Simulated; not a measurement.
**SiH3O3 (SMILES [O][SiH](O)O): UBLYP/def2-SVPD**

Aim: the energy change on altering one bond length of SiH3O3 at UBLYP/def2-SVPD, from 2 runs. 

Program for the calculation: unnamed code.

20 further runs of the same task are left out: 20 set aside as unsound or not needed. Runs told in other sessions of the task aren't counted.

## Step 1: The structure to begin with

SiH3O3 has 7 atoms, charge 0, and is taken as a doublet. SMILES: `[O][SiH](O)O`. The shape is that of a PBE0-D4/def2-TZVP optimisation. This is one conformer, not always the lowest.

Bond lengths: O1–Si2 1.657 Å, Si2–O3 1.623 Å, Si2–O4 1.635 Å, Si2–H5 1.483 Å, O3–H6 0.959 Å, O4–H7 0.959 Å. Angles: O1–Si2–O3 116.5°, O1–Si2–O4 110.6°, O3–Si2–O4 106.2°, O1–Si2–H5 98.3°, O3–Si2–H5 108.9°, O4–Si2–H5 116.6°, Si2–O3–H6 117.7°, Si2–O4–H7 117.3°.

## Step 2: A single-point energy at UBLYP/def2-SVPD

Input file job.yaml:

```yaml
crystal:
  periodic: [false, false, false]
  atoms:
    - {symbol: O, position_ang: [-1.574100, -0.944300, 0.000300]}
    - {symbol: Si, position_ang: [-0.294400, 0.091400, 0.191600]}
    - {symbol: O, position_ang: [0.802600, -0.313200, 1.317400]}
    - {symbol: O, position_ang: [0.528900, 0.254900, -1.211400]}
    - {symbol: H, position_ang: [-1.048200, 1.278500, 0.661900]}
    - {symbol: H, position_ang: [1.628500, -0.696500, 1.017400]}
    - {symbol: H, position_ang: [0.018000, 0.261100, -2.022700]}
basis:
  gaussian:
    orbitals: def2-SVPD
magnetization:
  spin_polarized: true
  initial_magnetization: 1
hamiltonian:
  xc: {name: BLYP}
accuracy: high
output: {orbitals: {seedname: orbitals}}
```

Launch:

```console
$ dft run job.yaml --threads 1 --pin off --max-ram 2610MiB --events-out events.jsonl --progress --plain --runs-dir runs
```

What it wrote:

```text
Warning: RAYON_NUM_THREADS=1 ignored (pool sized by the plan → 1); use --threads N
Functional definition: BLYP
  name "BLYP"
  parameter beta = 0.0042
  parameter a = 0.04918
  parameter b = 0.132
  parameter c = 0.2533
  parameter d = 0.349
  exchange = b88_x(beta = beta)
  correlation = lyp_c(a = a, b = b, c = c, d = d)
2293 factors; integrals over basis functions are off by at most 3.6e-9 eV
mean field evaluation 1: about -14043.6581 eV, gradient 6.9e1 eV
mean field evaluation 2: about -13926.8825 eV, gradient 1.7e2 eV
mean field evaluation 4: about -14054.2840 eV, gradient 4.0e1 eV
mean field evaluation 8: about -14061.0944 eV, gradient 4.8e-1 eV
mean field evaluation 16: about -14061.0907 eV, gradient 6.6e-3 eV
mean field evaluation 32: about -14061.0907 eV, gradient 4.5e-8 eV
mean field -14061.09069199 eV, -516.7355519809 hartree, gradient 4.5e-8 eV, S^2 0.752814; 5 other end points of the search recorded, 0 dependent functions left out
reference -14061.09074436 eV, -516.7355539056 hartree; 21, 20 occupied and 96, 97 virtual orbitals, 2293 factors
Total energy: -14061.09074436 eV, -516.7355539056 hartree
```

Wall time 24 s (1 thread of Arm Neoverse V2, shared host); peak memory 0.43 GiB.

## Step 3: The distorted shape

Input file run.yaml:

```yaml
crystal:
  periodic: [false, false, false]
  atoms:
    - {symbol: O, position_ang: [-0.669535, -2.368827, -0.564063]}
    - {symbol: Si, position_ang: [0.610165, -1.333127, -0.372763]}
    - {symbol: O, position_ang: [1.707165, -1.737727, 0.753037]}
    - {symbol: O, position_ang: [1.433465, -1.169627, -1.775763]}
    - {symbol: H, position_ang: [-1.048200, 1.278500, 0.661900]}
    - {symbol: H, position_ang: [2.533065, -2.121027, 0.453037]}
    - {symbol: H, position_ang: [0.922565, -1.163427, -2.587063]}
basis:
  gaussian: {orbitals: def2-SVPD}
magnetization: {spin_polarized: true, initial_magnetization: 1}
hamiltonian: {xc: {name: BLYP}}
accuracy: high
output: {orbitals: {seedname: orbitals}}
```

Launch:

```console
$ dft run run.yaml --threads 1 --pin off --max-ram 2610MiB --events-out events.jsonl --progress --plain --runs-dir runs
```

What it wrote, cut to the lines that bear on the results:

```text
Warning: RAYON_NUM_THREADS=1 ignored (pool sized by the plan → 1); use --threads N
[... 9 set-up lines as earlier in the session ...]
2279 factors; integrals over basis functions are off by at most 3.2e-9 eV
mean field evaluation 1: about -14035.5906 eV, gradient 7.7e1 eV
mean field evaluation 2: about -13787.7529 eV, gradient 1.8e2 eV
mean field evaluation 4: about -14057.8827 eV, gradient 1.1e1 eV
mean field evaluation 8: about -14058.7147 eV, gradient 9.6e-1 eV
mean field evaluation 16: about -14058.7149 eV, gradient 7.3e-3 eV
mean field evaluation 32: about -14054.9888 eV, gradient 1.9e1 eV
mean field -14058.71492824 eV, -516.6482442735 hartree, gradient 8.5e-8 eV, S^2 0.766146; 7 other end points of the search recorded, 0 dependent functions left out
reference -14058.71498517 eV, -516.6482463655 hartree; 21, 20 occupied and 96, 97 virtual orbitals, 2279 factors
Total energy: -14058.71498517 eV, -516.6482463655 hartree
```

Wall time 19 s (1 thread of Arm Neoverse V2, shared host); peak memory 0.42 GiB.

## Step 4: Summary of results

Level: UBLYP/def2-SVPD.

| quantity | value |
| --- | --- |
| first shape: total energy | -516.73555 Eh |
| first shape: HOMO energy (highest over α and β) | -7.30 eV |
| first shape: LUMO energy (lowest over α and β) | -6.54 eV |
| first shape: ⟨S²⟩ | 0.753 |
| distorted shape: total energy | -516.64825 Eh |
| distorted shape: HOMO energy (highest over α and β) | -6.20 eV |
| distorted shape: LUMO energy (lowest over α and β) | -4.87 eV |
| distorted shape: ⟨S²⟩ | 0.766 |
| energy change with the Si2–H5 bond stretched from 1.483 to 3.262 Å | 2.376 eV |

**Reading.** With the Si2–H5 bond stretched from 1.483 to 3.262 Å the energy rises by 2.38 eV (55 kcal/mol). The first shape isn't relaxed at this level, so the change isn't measured from a minimum.
